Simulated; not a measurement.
**FeB3Pt: one candidate of a structure search**

Aim: relax a trial structure of FeB3Pt and see where it ends.

Computed with an electronic-structure code (DFT PBE, scalar-relativistic, plane waves, PAW, unless a step's input says otherwise).

### 1 The system as given

The structure is hexagonal, space group P6/mmm (No. 191). The conventional cell has a = 3.392 Å, b = 3.392 Å, c = 5.079 Å, α = 90.00°, β = 90.00°, γ = 120.00°. Fe (site symmetry 6/mmm) has 2 Pt at 2.54 Å as nearest neighbours. Around B (site symmetry mmm) lie 2 Pt at 1.70 Å and 4 B at 1.70 Å. Pt (site symmetry 6/mmm) is surrounded by 6 B at 1.70 Å.

Structure file:

```
CELL_PARAMETERS angstrom
3.39175 0.00000 0.00000
-1.69588 2.93735 0.00000
0.00000 0.00000 5.07947
ATOMIC_POSITIONS crystal
Fe 0.00000 0.00000 0.50000
B 0.50000 0.00000 0.00000
B 0.00000 0.50000 0.00000
B 0.50000 0.50000 0.00000
Pt 0.00000 0.00000 0.00000
```

A structure generator made this guess: random cell by space group and Wyckoff sites (P6/mmm, No. 191). Lengths come from tabulated atomic sizes and are only a guess.

### 2 A first look at the guess

input.yaml

```yaml
crystal:
  lattice:
    - [3.39175477, 0.0, 0.0]
    - [-1.69587739, 2.9373458, 0.0]
    - [0.0, 0.0, 5.07946711]
  atoms:
    - { symbol: Fe, position: [0.0, 0.0, 0.5], spin: 4.0 }
    - { symbol: B, position: [0.5, 0.0, 0.0] }
    - { symbol: B, position: [0.0, 0.5, 0.0] }
    - { symbol: B, position: [0.5, 0.5, 0.0] }
    - { symbol: Pt, position: [0.0, 0.0, 0.0] }
basis:
  ecutwfc: 420
kpoints:
  mp_grid: { grid: [6, 6, 4] }
hamiltonian:
  xc: pbe
scf:
  occupations: { method: gaussian, width: 0.1 }
  lower_state_search: "off"
output:
  forces: true
  stress: true
  eigenvalues: true
  populations: true
magnetization:
  spin_polarized: true
```

Run with:

```
$ dft run input.yaml --threads 1 --pin off --max-ram 2560MiB --backend cpu --events-out ev --progress --plain --runs-dir out
```

What it wrote, shortened:

```text
[...]
SCF converged after 17 iterations
an eigenvalue changed by more than its tolerance at an iteration that met the thresholds in force, so the SCF went on 1 time: the last check found none over its tolerance
Magnetization: 2.3244 μB (22.6622 up, 20.3378 down)
Absolute magnetization: 3.3378 μB (∫|ρ↑−ρ↓|, with the PAW one-centre terms)
Spin contamination: 0.3935 ħ² per cell (⟨S²⟩ above its minimum at these occupations)
Per-site moments (μB) at R_I (Å): [(2.7793854319309563, 1.0476400914375001), (-0.024385587808589917, 0.6995494219999348), (-0.024385587808590105, 0.6995494219999348), (-0.024385587808590337, 0.6995494219999348), (-0.052847686486656324, 0.6995494219999348)]
Free energy (F): -17452.834990 eV
[...]
E sigma→0 (E₀):  -17452.826954 eV
Entropy (-TS):   -0.016071 eV (-3.214 meV/atom)
Fermi energy:    16.429712 eV
[...]
--- Forces (eV/Å), atoms counted from 1 ---
  atom   1  Fe     0.00000000     0.00000000     0.00000000
  atom   2  B      0.00000000    -0.00000000     0.00000000
  atom   3  B     -0.00000000     0.00000000     0.00000000
  atom   4  B     -0.00000000     0.00000000     0.00000000
  atom   5  Pt     0.00000000     0.00000000     0.00000000
[...]
--- Stress (GPa, compression-positive) ---
      258.693839      -0.000000       0.000000
       -0.000000     258.693839       0.000000
        0.000000       0.000000      11.315938
  P = ⅓ Tr σ = 176.2345 GPa (1762.345 kbar)
--- Band table (eV; the first three rows and the last of 42) ---
[...]
--- Löwdin populations: 5 sites ---
  site symbol       q [e]    m [muB]
     0     Fe     15.5641     2.7943
     1      B      3.3544    -0.0758
     2      B      3.3544    -0.0758
     3      B      3.3544    -0.0758
     4     Pt     16.8687    -0.0510
  spilling = 0.011721 (of n_electrons = 43.000000)
```

It took 3.9 s on 1 thread of Intel Xeon 6975P-C (Granite Rapids), shared host; peak memory 0.37 GiB.

By site:

| atom | moment in the atom's sphere (μB) | Löwdin electrons |
| --- | --- | --- |
| Fe1 | 2.78 | 15.56 |
| B2 | -0.02 | 3.35 |
| B3 | -0.02 | 3.35 |
| B4 | -0.02 | 3.35 |
| Pt5 | -0.05 | 16.87 |

The Löwdin counts miss 0.50 of the 43 electrons, which the atomic orbitals do not span, so they are no charges.

Read-out: pressure 176.2 GPa, largest force 0.00 eV/Å, gap on this mesh none (metal). A guess like this is first relaxed loosely on the coarse mesh.

### 3 Coarse relaxation

input.yaml, as its differences from that of step 2:

```diff
@@ -27 +27,6 @@
   spin_polarized: true
+relax:
+  adjacent_minimum: "off"
+  f_tol: 0.04
+  max_steps: 70
+  cell: { stress_tol: 0.4 }
```

Run with:

```
$ dft run input.yaml --threads 1 --pin off --max-ram 2560MiB --backend cpu --events-out ev --progress --plain --runs-dir out
```

What it wrote:

```text
Warning: RAYON_NUM_THREADS=1 ignored (pool sized by the plan → 1); use --threads N
Engine: dft, x86_64-unknown-linux-gnu
Pseudopotentials: kind: paw
Pseudopotential: Fe, paw, valence charge 16, recommended cutoff 420 eV (normal), Fe.paw
Pseudopotential: B, paw, valence charge 3, recommended cutoff 420 eV (normal), B.paw
Pseudopotential: Pt, paw, valence charge 18, recommended cutoff 420 eV (normal), Pt.paw
Functional definition: PBE
  parameter kappa = 0.804
  parameter beta = 0.06672455060314922
  exchange = pbe_x(kappa = kappa, mu = beta*pi^2/3)
  correlation = pbe_c(beta = beta)
Crystal: 5 atoms, lattice volume = 50.605 Å³
Basis set: ecut = 420 eV, 989 PW (Γ), exchange–correlation on 48×48×72 points (8 copies of the dense FFT grid, shifted against one another)
Bands: 29, of which v1, the nominal top of the filled ones, is band 22 counted from 1 (21 counted from 0)
Symmetry: 24 space group operations
Space group: P6/mmm (ITA 191), of the structure as read, at distance tolerance 3.7e-5 Å
Magnetic group: BNS 191.233 (UNI 1463), of the structure as read, at distance tolerance 3.7e-5 Å
k-points: 21 of 144
Non-local potential: Fe, projectors of the file, l = 0: 3, l = 1: 2, l = 2: 3, l = 3: 1
Non-local potential: B, projectors of the file, l = 0: 2, l = 1: 2, l = 2: 1
Non-local potential: Pt, projectors of the file, l = 0: 3, l = 1: 2, l = 2: 2, l = 3: 1
PAW form: soft (Blöchl's): semilocal exchange-correlation on the pseudo side does not see the compensation charge
PAW one-centre angular grid: Fe, 590 points (default); XC on 64 Gauss nodes
PAW one-centre angular grid: B, 110 points (default); XC on 64 Gauss nodes
PAW one-centre angular grid: Pt, 590 points (default); XC on 64 Gauss nodes
Initial density: superposition of atomic densities (chi_scale 0.1, normalization cell)
Starting moments: Σ|m| = 4 μB on 1 of 5 sites
Initial wavefunctions: pseudopotential atomic-orbital guess
Functional: x = pbe(κ = 0.804, μ = 0.2195149727645171), c = pbe(β = 0.06672455060314922)
SCF iter   1: F=—  HF=-17458.333626 eV  |F-HF|=—  |Δ(HF+E_count)|=         —  Δρ=8.39e-2 (↑8.30e-2 ↓8.39e-2)  dr2=1.79e1  dr2_m=2.35e-1  M=3.131 μB ∫|m|=3.494 μB  β_m=0.30  ethr=3.10e-3  ⟨swp⟩=6.0  Hψ=5301  notcnv=0
preconditioner: auto → Kerker (q_TF=auto, 2.655 Å⁻¹)  [metal: Δε(μ)=0.019 eV  Ē_g=11.275 eV  σ=0.100 eV  W_gap=0.11  n_scr=22 (ndim 8)  ℏωp=27.1 eV  f_vac=0.000  D(μ)=2.82/eV (n_scr^D=22)]
spin=Collinear: Kerker preconditioning applied to the charge; magnetization (m = ρ↑ − ρ↓) channel mixes plain (no charge-response kernel on spin).
SCF iter   2: F=—  HF=-17455.136677 eV  |F-HF|=—  |Δ(HF+E_count)|=    3.20e0  Δρ=5.81e-2 (↑5.81e-2 ↓5.23e-2)  dr2=9.12e0  dr2_m=1.64e-1  M=3.201 μB ∫|m|=3.644 μB  β_m=0.30  ethr=3.10e-3  ⟨swp⟩=3.0  Hψ=2403  notcnv=0  defer=86
SCF iter   3: F=—  HF=-17452.929405 eV  |F-HF|=—  |Δ(HF+E_count)|=    2.21e0  Δρ=7.47e-2 (↑2.67e-2 ↓7.47e-2)  dr2=1.75e0  dr2_m=1.00e0  M=2.464 μB ∫|m|=3.241 μB  β_m=0.30  ethr=3.10e-3  ⟨swp⟩=3.0  Hψ=2561  notcnv=0  defer=95
SCF iter   4: F=—  HF=-17452.770556 eV  |F-HF|=—  |Δ(HF+E_count)|=   1.59e-1  Δρ=3.94e-2 (↑3.94e-2 ↓1.98e-2)  dr2=1.64e0  dr2_m=2.82e-1  M=3.064 μB ∫|m|=3.610 μB  β_m=0.30  ethr=3.10e-3  ⟨swp⟩=2.3  Hψ=1919  notcnv=0  defer=85
SCF iter   5: F=—  HF=-17452.691152 eV  |F-HF|=—  |Δ(HF+E_count)|=   7.94e-2  Δρ=5.65e-2 (↑3.67e-2 ↓5.65e-2)  dr2=5.16e-1  dr2_m=9.85e-1  M=2.504 μB ∫|m|=3.290 μB  β_m=0.30  ethr=3.10e-3  ⟨swp⟩=2.4  Hψ=1695  notcnv=0  defer=85
SCF iter   6: F=—  HF=-17452.754982 eV  |F-HF|=—  |Δ(HF+E_count)|=   6.38e-2  Δρ=4.37e-2 (↑2.66e-2 ↓4.37e-2)  dr2=3.24e-1  dr2_m=5.61e-1  M=2.389 μB ∫|m|=3.288 μB  β_m=0.30  ethr=1.20e-3  ⟨swp⟩=1.7  Hψ=1586  notcnv=0  defer=87
SCF iter   7: F=—  HF=-17452.805841 eV  |F-HF|=—  |Δ(HF+E_count)|=   5.09e-2  Δρ=2.68e-2 (↑2.68e-2 ↓6.15e-3)  dr2=4.54e-1  dr2_m=7.75e-2  M=2.579 μB ∫|m|=3.582 μB  β_m=0.30  ethr=7.53e-4  ⟨swp⟩=2.3  Hψ=1541  notcnv=0  defer=88
SCF iter   8: F=—  HF=-17452.797811 eV  |F-HF|=—  |Δ(HF+E_count)|=   8.03e-3  Δρ=1.99e-2 (↑1.71e-2 ↓1.99e-2)  dr2=9.22e-3  dr2_m=1.58e-1  M=2.359 μB ∫|m|=3.411 μB  β_m=0.30  ethr=7.53e-4  ⟨swp⟩=2.0  Hψ=1734  notcnv=0  defer=98
Mixer restart at iter 8: flushing history
spin-set hold released at iteration 8 (the charge has settled, or the pull on large starting moments outlasts its swing): the magnetisation degrees of freedom join the quasi-Newton model from the next iteration; the mixer history was flushed
SCF iter   9: F=—  HF=-17452.814483 eV  |F-HF|=—  |Δ(HF+E_count)|=   1.67e-2  Δρ=1.38e-2 (↑1.38e-2 ↓1.29e-2)  dr2=1.83e-3  dr2_m=8.20e-2  M=2.351 μB ∫|m|=3.413 μB  β_m=0.65  ethr=2.14e-5  ⟨swp⟩=2.0  Hψ=1370  notcnv=0  defer=98
SCF iter  10: F=—  HF=-17452.859182 eV  |F-HF|=—  |Δ(HF+E_count)|=   4.47e-2  Δρ=2.00e-2 (↑4.14e-3 ↓2.00e-2)  dr2=3.06e-1  dr2_m=3.08e-2  M=2.275 μB ∫|m|=3.184 μB  β_m=0.37  ethr=4.27e-6  ⟨swp⟩=3.0  Hψ=2328  notcnv=0  defer=98  recentre
SCF iter  11: F=—  HF=-17452.834851 eV  |F-HF|=—  |Δ(HF+E_count)|=   2.43e-2  Δρ=2.42e-3 (↑2.42e-3 ↓1.92e-3)  dr2=1.16e-3  dr2_m=2.02e-3  M=2.329 μB ∫|m|=3.347 μB  β_m=0.71  ethr=4.27e-6  ⟨swp⟩=3.0  Hψ=2547  notcnv=0  defer=85
SCF iter  12: F=—  HF=-17452.835130 eV  |F-HF|=—  |Δ(HF+E_count)|=   2.79e-4  Δρ=1.32e-3 (↑3.10e-4 ↓1.32e-3)  dr2=2.13e-3  dr2_m=1.35e-4  M=2.319 μB ∫|m|=3.324 μB  β_m=0.68  ethr=2.71e-6  ⟨swp⟩=2.0  Hψ=1894  notcnv=0  defer=83
SCF iter  13: F=—  HF=-17452.834998 eV  |F-HF|=—  |Δ(HF+E_count)|=   1.33e-4  Δρ=4.70e-4 (↑1.47e-4 ↓4.70e-4)  dr2=1.45e-4  dr2_m=1.75e-5  M=2.325 μB ∫|m|=3.341 μB  β_m=0.84  ethr=2.71e-6  ⟨swp⟩=1.8  Hψ=1266  notcnv=0  defer=83
SCF iter  14: F=—  HF=-17452.834991 eV  |F-HF|=—  |Δ(HF+E_count)|=   6.17e-6  Δρ=4.46e-5 (↑4.46e-5 ↓3.62e-5)  dr2=2.37e-6  dr2_m=2.72e-7  M=2.324 μB ∫|m|=3.338 μB  β_m=0.84  ethr=3.38e-7  ⟨swp⟩=1.7  Hψ=1187  notcnv=0  defer=83
SCF iter  15: F=—  HF=-17452.834990 eV  |F-HF|=—  |Δ(HF+E_count)|=   1.07e-6  Δρ=6.26e-5 (↑1.99e-5 ↓6.26e-5)  dr2=3.88e-6  dr2_m=2.39e-7  M=2.324 μB ∫|m|=3.337 μB  β_m=0.84  ethr=5.52e-9  ⟨swp⟩=2.0  Hψ=2008  notcnv=0  defer=83
iter 16 did not close the SCF: its close was put off until two iterations running show no level that it waits for move by more than its bar (scf_convergence_deferred on its scf_iter line)
SCF iter  16: F=-17452.834990 eV  HF=-17452.834990 eV  |F-HF|=2.46e-8  |Δ(HF+E_count)|=   1.90e-7  Δρ=5.82e-6 (↑3.78e-6 ↓5.82e-6)  dr2=4.24e-8  dr2_m=1.55e-9  M=2.324 μB ∫|m|=3.337 μB  β_m=0.81  ethr=2.33e-10  ⟨swp⟩=10.4  Hψ=5917  notcnv=0
SCF iter  17: F=-17452.834990 eV  HF=-17452.834990 eV  |F-HF|=3.31e-8  |Δ(HF+E_count)|=   5.78e-9  Δρ=6.11e-6 (↑2.81e-6 ↓6.11e-6)  dr2=4.05e-8  dr2_m=1.50e-9  M=2.324 μB ∫|m|=3.337 μB  ethr=9.85e-11  ⟨swp⟩=1.8  Hψ=3763  notcnv=0
the search or the solves at the SCF's close seem to have found levels that the self-consistency loop had missed (the run counts 1). By its estimate they hold under 1e-12 electrons; where the run keeps them, the occupations were computed again with them
SCF 1 converged in 17 iterations: F = -17452.834990 eV  dr2 = 4.05e-8
relax step   1: F+E_penalty+E_count = -17452.83499011 eV  Δ(F+E_penalty+E_count) = +0.000e0 eV  max|allowed force component| = 6.824e-30 eV/Å  Δτ_max = 0.0000 Å  P = +176.235 GPa  Ω = 50.605 Å³  (17 SCF iters, dr2 threshold 1.00e-7 eV, accepted)
[... from here on, the SCF cycles and remarks between the steps are left out ...]
relax step   2: F+E_penalty+E_count = -17459.29376299 eV  Δ(F+E_penalty+E_count) = -6.459e0 eV  max|allowed force component| = 4.851e-30 eV/Å  Δτ_max = 0.0000 Å  P = +106.696 GPa  Ω = 55.857 Å³  energy of the carried Pulay correction = -8.491e-3 eV  (14 SCF iters, dr2 threshold 5.00e-7 eV, accepted)
relax step   3: F+E_penalty+E_count = -17463.30256663 eV  Δ(F+E_penalty+E_count) = -4.009e0 eV  max|allowed force component| = 5.469e-30 eV/Å  Δτ_max = 0.0000 Å  P = +59.786 GPa  Ω = 61.168 Å³  energy of the carried Pulay correction = -1.626e-2 eV  (11 SCF iters, dr2 threshold 5.00e-7 eV, accepted)
relax step   4: F+E_penalty+E_count = -17465.45720540 eV  Δ(F+E_penalty+E_count) = -2.155e0 eV  max|allowed force component| = 2.708e-30 eV/Å  Δτ_max = 0.0000 Å  P = +25.749 GPa  Ω = 66.617 Å³  energy of the carried Pulay correction = -2.350e-2 eV  (11 SCF iters, dr2 threshold 5.00e-7 eV, accepted)
relax step   5: F+E_penalty+E_count = -17466.10748341 eV  Δ(F+E_penalty+E_count) = -6.503e-1 eV  max|allowed force component| = 5.391e-30 eV/Å  Δτ_max = 0.0000 Å  P = +4.740 GPa  Ω = 71.010 Å³  energy of the carried Pulay correction = -2.886e-2 eV  (12 SCF iters, dr2 threshold 5.00e-7 eV, accepted)
relax step   6: F+E_penalty+E_count = -17466.13377868 eV  Δ(F+E_penalty+E_count) = -2.630e-2 eV  max|allowed force component| = 3.287e-30 eV/Å  Δτ_max = 0.0000 Å  P = -0.255 GPa  Ω = 72.257 Å³  energy of the carried Pulay correction = -3.032e-2 eV  (10 SCF iters, dr2 threshold 5.00e-7 eV, accepted)
relax step   7: F+E_penalty+E_count = -17466.49934162 eV  Δ(F+E_penalty+E_count) = -3.656e-1 eV  max|allowed force component| = 2.380e-30 eV/Å  Δτ_max = 0.0000 Å  P = +6.165 GPa  Ω = 72.257 Å³  stress off target by 8.54e0 GPa  SCF on the basis re-selected at this cell (its energy is not comparable with the rows above)  (11 SCF iters)
relax step   8: F+E_penalty+E_count = -17466.55087134 eV  Δ(F+E_penalty+E_count) = -5.153e-2 eV  max|allowed force component| = 1.231e-29 eV/Å  Δτ_max = 0.0000 Å  P = +1.436 GPa  Ω = 74.189 Å³  energy of the carried Pulay correction = -1.832e-3 eV  (9 SCF iters, dr2 threshold 5.00e-7 eV, accepted)
relax step   9: F+E_penalty+E_count = -17466.55358905 eV  Δ(F+E_penalty+E_count) = -2.718e-3 eV  max|allowed force component| = 3.261e-30 eV/Å  Δτ_max = 0.0000 Å  P = +0.023 GPa  Ω = 74.827 Å³  energy of the carried Pulay correction = -2.527e-3 eV  (8 SCF iters, dr2 threshold 5.00e-7 eV, accepted)
relax step  10: F+E_penalty+E_count = -17466.55595685 eV  Δ(F+E_penalty+E_count) = -2.368e-3 eV  max|allowed force component| = 1.683e-30 eV/Å  Δτ_max = 0.0000 Å  P = -0.005 GPa  Ω = 74.827 Å³  stress off target by 7.36e-2 GPa  SCF on the basis re-selected at this cell (its energy is not comparable with the rows above)  (7 SCF iters)
basis re-selected at this cell: Δ(F+E_penalty+E_count) = -2.368e-3 eV, ΔP = -0.027 GPa vs the last step (what re-selecting the basis moved, of the pressure what is left beyond the Pulay correction that the steps carried, after the strain that the cell walked since its last selection, with what the two solves' SCF thresholds leave and, on support functions, any second-order correction that the steps lacked; it is no measure of the basis error at this ecutwfc). This SCF's stress stands 7.36e-2 GPa from its target on what of the cell is left free (relax.cell.stress_tol is 4.00e-1 GPa) and its largest allowed force component is 1.68e-30 eV/Å (relax.f_tol is 4.00e-2 eV/Å): within both
SCF converged after 7 iterations
Magnetization: 2.9437 μB (22.9718 up, 20.0282 down)
Absolute magnetization: 3.5405 μB (∫|ρ↑−ρ↓|, with the PAW one-centre terms)
Spin contamination: 0.2242 ħ² per cell (⟨S²⟩ above its minimum at these occupations)
Per-site moments (μB) at R_I (Å): [(3.070308828516187, 1.0495154315772877), (-0.015872965595172733, 0.8498863845412685), (-0.015872965595172348, 0.8498863845412685), (-0.01587296559517247, 0.8498863845412685), (-0.021130277344216995, 0.8498863845412685)]
Free energy (F): -17466.555957 eV
Harris-Foulkes:  -17466.555957 eV  (|F-HF|=6.08e-10)
Internal energy: -17466.543177 eV  (E = F + TS)
E sigma→0 (E₀):  -17466.549567 eV
Entropy (-TS):   -0.012780 eV (-2.556 meV/atom)
Fermi energy:    10.162378 eV
--- Per-component energies (eV) ---
  E_band       = -738.395528
  E_kinetic    = 1117.408661
  E_local      = -6208.103241  (includes V_loc(G=0)·N_el)
  E_nonlocal   = 461.222920
  E_hartree    = 2528.739637
  E_xc         = -469.035510
  E_vxc        = -559.692536  (∫ρ·V_xc dr)
  E_paw        = -11062.418382  (= ΣΔE_a)
  E_vpaw       = -606.714379  (= ΣTr[D̂ρ^β])
  E_aug_tail   = 0.001033  (compensation charges beyond the density's cutoff)
  E_ewald      = -3834.358296
  E_smearing   = -0.012780  (= −TS)
  E_closure    = -0.000000  (closes the sum)
  Σ components = -17466.555957   (vs F -17466.555957, Δ=0.00e0)
--- Forces (eV/Å), atoms counted from 1 ---
  atom   1  Fe     0.00000000     0.00000000     0.00000000
  atom   2  B      0.00000000     0.00000000     0.00000000
  atom   3  B      0.00000000     0.00000000     0.00000000
  atom   4  B      0.00000000     0.00000000     0.00000000
  atom   5  Pt     0.00000000     0.00000000     0.00000000
  max |Σ_I F_I| component: 2.10e-30 eV/Å
--- Stress (GPa, compression-positive) ---
        0.029760      -0.000000       0.000000
       -0.000000       0.029760       0.000000
        0.000000       0.000000      -0.073554
  P = ⅓ Tr σ = -0.0047 GPa (-0.047 kbar)
--- Band table (eV; the first three rows and the last of 42) ---
  k-point 0 ↑: bands = ["-90.7963", "-78.8021", "-45.2083", "-45.2083", "-45.0534", "-44.8545", "-44.8545", "-44.6645", "-3.4568", "1.8465", "1.8465", "3.4758", "3.9712", "4.4892", "4.4892", "5.4382", "6.3286", "6.3286", "7.4762", "7.4918", "7.4918", "7.5265", "7.5265", "11.1853", "13.0703", "13.0703", "13.6609", "13.6609", "15.0139"]
[... 3 lines left out ...]
--- Relaxed structure (8 steps of the walk, 8 accepted, 2 SCFs on fresh bases) ---
  F+E_penalty+E_count = -17466.55595685 eV   max|allowed force component| = 1.683e-30 eV/Å   (the final SCF, on the basis selected at the relaxed cell)
  cell:  # Å, volume = 74.8272 Å³
    - [4.12066125838191, 3.5071298065556897e-9, 0.0]
    - [-2.060330632228218, 3.568597328395521, 0.0]
    - [0.0, 0.0, 5.088559668253516]
  atoms:
    - { symbol: Fe, position: [5.221683747412239e-36, 3.104188343228648e-35, 0.5] }
    - { symbol: B, position: [0.5000000000000001, 0.0, 0.0] }
    - { symbol: B, position: [0.0, 0.5000000000000001, 0.0] }
    - { symbol: B, position: [0.5, 0.5000000000000001, 0.0] }
    - { symbol: Pt, position: [-8.050558184344035e-35, -1.4222407477895322e-34, 0.0] }
--- Löwdin populations: 5 sites ---
  site symbol       q [e]    m [muB]
     0     Fe     15.3880     3.2047
     1      B      3.3608    -0.0674
     2      B      3.3608    -0.0674
     3      B      3.3608    -0.0674
     4     Pt     17.1966    -0.0002
  spilling = 0.007742 (of n_electrons = 43.000000)
```

Run time: 27 s. Hardware: 1 thread of Intel Xeon 6975P-C (Granite Rapids), shared host; peak memory 0.44 GiB.

Relaxation path:

| step | E - E(step 1) (eV/cell) | largest force component (eV/Å) | pressure (GPa) | volume (Å³) |
| --- | --- | --- | --- | --- |
| 1 | 0.0000 | 0.0000 | 176.23 | 50.61 |
| 2 | -6.4588 | 0.0000 | 106.70 | 55.86 |
| 3 | -10.4676 | 0.0000 | 59.79 | 61.17 |
| 4 | -12.6222 | 0.0000 | 25.75 | 66.62 |
| 5 | -13.2725 | 0.0000 | 4.74 | 71.01 |
| 6 | -13.2988 | 0.0000 | -0.25 | 72.26 |
| 7 | -13.6644 | 0.0000 | 6.16 | 72.26 |
| 8 | -13.7159 | 0.0000 | 1.44 | 74.19 |
| 9 | -13.7186 | 0.0000 | 0.02 | 74.83 |
| 10 | -13.7210 | 0.0000 | 0.00 | 74.83 |

Step 1 is the start. Steps 7, 10 each repeat the geometry before them on a plane-wave basis chosen anew, so the energy can jump there without any move.

|  | before | after | change |
| --- | --- | --- | --- |
| a (Å) | 3.392 | 4.121 | +21.5 % |
| b (Å) | 3.392 | 4.121 | +21.5 % |
| c (Å) | 5.079 | 5.089 | +0.2 % |
| volume (Å³/atom) | 10.12 | 14.97 | +47.9 % |
| shortest distance (Å) | 1.696 | 2.060 | +21.5 % |
| space group (0.01 Å) | P6/mmm | P6/mmm | same |

The run keeps the 24 symmetry operations of the start, so it could not have lowered the symmetry.

By site:

```
atom  moment in the atom's sphere (μB)  Löwdin electrons
 Fe1                              3.07             15.39
  B2                             -0.02              3.36
  B3                             -0.02              3.36
  B4                             -0.02              3.36
 Pt5                             -0.02             17.20
```

The Löwdin counts miss 0.33 of the 43 electrons, which the atomic orbitals do not span, so they are no charges.

(Continued in part 2 of 2.)
